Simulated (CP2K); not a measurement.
# CH5BOSi (SMILES B[SiH2]C=O): GFN2-xTB

Aim: the vertical ionisation energy of CH5BOSi at GFN2-xTB, from 2 runs. 

The calculation is run with CP2K 2026.2.

2 further runs of the same task are left out: 1 that didn't finish, 1 set aside as unsound or not needed.

### Step 1. The structure to begin with

CH5BOSi has 9 atoms, charge 0, and is taken as a singlet. As SMILES, `B[SiH2]C=O`. Geometry: relaxed at PBE0-D4/def2-TZVP. This is one conformer, not always the lowest.

Bond lengths: B1–Si2 2.006 Å, Si2–C3 1.933 Å, C3–O4 1.202 Å, B1–H5 1.196 Å, B1–H6 1.194 Å, Si2–H7 1.484 Å, Si2–H8 1.495 Å, C3–H9 1.118 Å. Some angles: B1–Si2–C3 108.4°, Si2–C3–O4 123.6°, B1–Si2–H7 117.0°, B1–Si2–H8 106.3°, C3–Si2–H7 108.9°, C3–Si2–H8 105.6°, Si2–B1–H5 119.1°, Si2–B1–H6 123.0°, Si2–C3–H9 116.8°, O4–C3–H9 119.6°.

### Step 2. The energy at GFN2-xTB

The input, run.inp:

```
&GLOBAL
  PROJECT_NAME run
  RUN_TYPE ENERGY
  PRINT_LEVEL MEDIUM
&END GLOBAL

&FORCE_EVAL
  METHOD Quickstep
  &DFT
    &QS
      METHOD XTB
      EPS_DEFAULT 1.0E-10
      &XTB
        GFN_TYPE TBLITE
        &TBLITE
          METHOD GFN2
        &END TBLITE
        CHECK_ATOMIC_CHARGES F
      &END XTB
    &END QS
    &POISSON
      PERIODIC NONE
      POISSON_SOLVER ANALYTIC
    &END POISSON
    &SCF
      SCF_GUESS ATOMIC
      EPS_SCF 1.0E-06
      MAX_SCF 150
      ADDED_MOS 4
      &DIAGONALIZATION
        ALGORITHM STANDARD
      &END DIAGONALIZATION
      &MIXING
        METHOD DIRECT_P_MIXING
        ALPHA 0.4
      &END MIXING
      &SMEAR ON
        METHOD FERMI_DIRAC
        ELECTRONIC_TEMPERATURE [K] 300
      &END SMEAR
    &END SCF
    &PRINT
      &MOMENTS
        PERIODIC F
        REFERENCE COM
        MAX_MOMENT 1
      &END MOMENTS
      &MO ON
        ENERGIES T
        OCCUPATION_NUMBERS T
        NDIGITS 6
        &EACH
          QS_SCF 0
        &END EACH
        ADD_LAST NUMERIC
      &END MO
      &HIRSHFELD OFF
      &END HIRSHFELD
    &END PRINT
  &END DFT
  &SUBSYS
    &CELL
      ABC 16 15.3 16.2
      PERIODIC NONE
    &END CELL
    &COORD
      B     -0.950100     0.850000    -1.073100
      Si     0.610800    -0.206000    -0.386500
      C      0.330600    -0.553700     1.494500
      O      1.022800    -0.098400     2.365800
      H     -2.057600     0.518200    -0.767000
      H     -0.828800     1.799400    -1.786900
      H      1.958100     0.387600    -0.570700
      H      0.542000    -1.540900    -1.055900
      H     -0.539200    -1.202400     1.762900
    &END COORD
    &TOPOLOGY
      &CENTER_COORDINATES
      &END CENTER_COORDINATES
    &END TOPOLOGY
  &END SUBSYS
&END FORCE_EVAL
```

The run is started by

```sh
OMP_NUM_THREADS=1 cp2k.psmp run.inp > run.out
```

What it wrote:

```text
CP2K| version string:                                       CP2K version 2026.2
[...]
 GLOBAL| Method name                                                        CP2K
[...]
 GLOBAL| Run type                                                         ENERGY
[...]
                             - Atoms:                                          9
[...]
                             - Spherical basis functions:                     26
[...]
 Number of electrons:                                                         22
[...]
  *** SCF run converged in    19 steps ***
[...]
  Fermi energy:                                                -0.33489363179691
[...]
 TB_DIPOLE| Moment [Debye]         -1.02264720      -0.13425990      -2.91325690
 TB_DIPOLE| Derivative [a.u.]       0.00000000       0.00000000       0.00000000
[...]
 ENERGY| Total FORCE_EVAL ( QS ) energy [hartree]            -11.639580117449560
[...]
```

Run time: 1.5 s. Hardware: 1 thread of Intel Xeon at 2.70GHz, shared host; peak memory 0.19 GiB.

### Step 3. The doublet cation at the same level

The input, run.inp:

```
&GLOBAL
    PROJECT_NAME run
    RUN_TYPE ENERGY
    PRINT_LEVEL MEDIUM
&END GLOBAL

&FORCE_EVAL
    METHOD Quickstep
    &DFT
        CHARGE 1
        MULTIPLICITY 2
        UNRESTRICTED_KOHN_SHAM T
        &QS
            METHOD XTB
            EPS_DEFAULT 1.0E-10
            &XTB
                GFN_TYPE TBLITE
                &TBLITE
                    METHOD GFN2
                &END TBLITE
                CHECK_ATOMIC_CHARGES F
            &END XTB
        &END QS
        &POISSON
            PERIODIC NONE
            POISSON_SOLVER ANALYTIC
        &END POISSON
        &SCF
            SCF_GUESS ATOMIC
            EPS_SCF 1.0E-06
            MAX_SCF 150
            ADDED_MOS 4
            &DIAGONALIZATION
                ALGORITHM STANDARD
            &END DIAGONALIZATION
            &MIXING
                METHOD DIRECT_P_MIXING
                ALPHA 0.4
            &END MIXING
            &SMEAR ON
                METHOD FERMI_DIRAC
                ELECTRONIC_TEMPERATURE [K] 300
                FIXED_MAGNETIC_MOMENT 1.0
            &END SMEAR
        &END SCF
        &PRINT
            &MOMENTS
                PERIODIC F
                REFERENCE COM
                MAX_MOMENT 1
            &END MOMENTS
            &MO ON
                ENERGIES T
                OCCUPATION_NUMBERS T
                NDIGITS 6
                &EACH
                    QS_SCF 0
                &END EACH
                ADD_LAST NUMERIC
            &END MO
            &HIRSHFELD OFF
            &END HIRSHFELD
        &END PRINT
    &END DFT
    &SUBSYS
        &CELL
            ABC 16 15.3 16.2
            PERIODIC NONE
        &END CELL
        &COORD
            B     -0.950100     0.850000    -1.073100
            Si     0.610800    -0.206000    -0.386500
            C      0.330600    -0.553700     1.494500
            O      1.022800    -0.098400     2.365800
            H     -2.057600     0.518200    -0.767000
            H     -0.828800     1.799400    -1.786900
            H      1.958100     0.387600    -0.570700
            H      0.542000    -1.540900    -1.055900
            H     -0.539200    -1.202400     1.762900
        &END COORD
        &TOPOLOGY
            &CENTER_COORDINATES
            &END CENTER_COORDINATES
        &END TOPOLOGY
    &END SUBSYS
&END FORCE_EVAL
```

The run is started by

```sh
OMP_NUM_THREADS=1 cp2k.psmp -i run.inp -o run.out
```

What it wrote:

```text
CP2K| version string:                                       CP2K version 2026.2
[...]
 GLOBAL| Method name                                                        CP2K
[...]
 GLOBAL| Run type                                                         ENERGY
[...]
                             - Atoms:                                          9
[...]
                             - Spherical basis functions:                     26
[...]
 Number of electrons:                                                         11
[...]
  *** SCF run converged in    31 steps ***
[...]
  Fermi energy:                                                -0.58324715965808
[...]
 TB_DIPOLE| Moment [Debye]         -2.04931138      -0.31032184      -3.34430905
 TB_DIPOLE| Derivative [a.u.]       0.00000000       0.00000000       0.00000000
[...]
 ENERGY| Total FORCE_EVAL ( QS ) energy [hartree]            -11.155520236170007
[...]
```

Wall time 1.2 s (1 thread of Intel Xeon at 2.70GHz, shared host); peak memory 0.19 GiB.

### Step 4. Results

At GFN2-xTB:

| quantity | value |
| --- | --- |
| singlet CH5BOSi: total energy | -11.63958 Eh |
| singlet CH5BOSi: dipole moment (from atomic charges alone) | 3.09 D |
| singlet CH5BOSi: HOMO energy | -10.06 eV |
| singlet CH5BOSi: LUMO energy | -8.22 eV |
| singlet CH5BOSi: HOMO–LUMO gap | 1.84 eV |
| singlet CH5BOSi: dispersion energy | -11.48 kJ/mol |
| doublet cation: total energy | -11.15552 Eh |
| doublet cation: HOMO energy (highest over α and β) | -16.53 eV |
| doublet cation: LUMO energy (lowest over α and β) | -16.25 eV |
| doublet cation: dispersion energy | -8.76 kJ/mol |
| vertical ionisation energy (to the doublet cation) | 13.172 eV |

In words: Removing an electron at fixed nuclei costs 13.17 eV (1271 kJ/mol). xTB total energies overstate such differences by several eV unless an empirical shift is taken off; none is applied here. The dipole (singlet CH5BOSi) comes from point charges on the atoms alone, without atomic dipoles, so it is partial.
